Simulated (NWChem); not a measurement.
|  | SMILES | formula | geometry optimised at |
|---|---|---|---|
| A | C1COC1 | C3H6O | PBE0/def2-SVP |
| B | FCCl | CH2ClF | PBE0/def2-SVP |
| C | C=C/C=C/C | C5H8 | PBE0/def2-SVP |
| D | [I][Al]([OH])[OH] | AlH2O2I | PBE-D3(BJ)/def2-SVP |

Task: Rank by vertical ionisation energy (ΔSCF), lowest first, as NWChem gives it at PBE0/def2-SVP; def2 core potentials past Kr. Flexible species stand in one conformer each, which need not be the lowest.

Result: C (8.37 eV), A (9.48 eV), D (10.20 eV), B (11.51 eV)
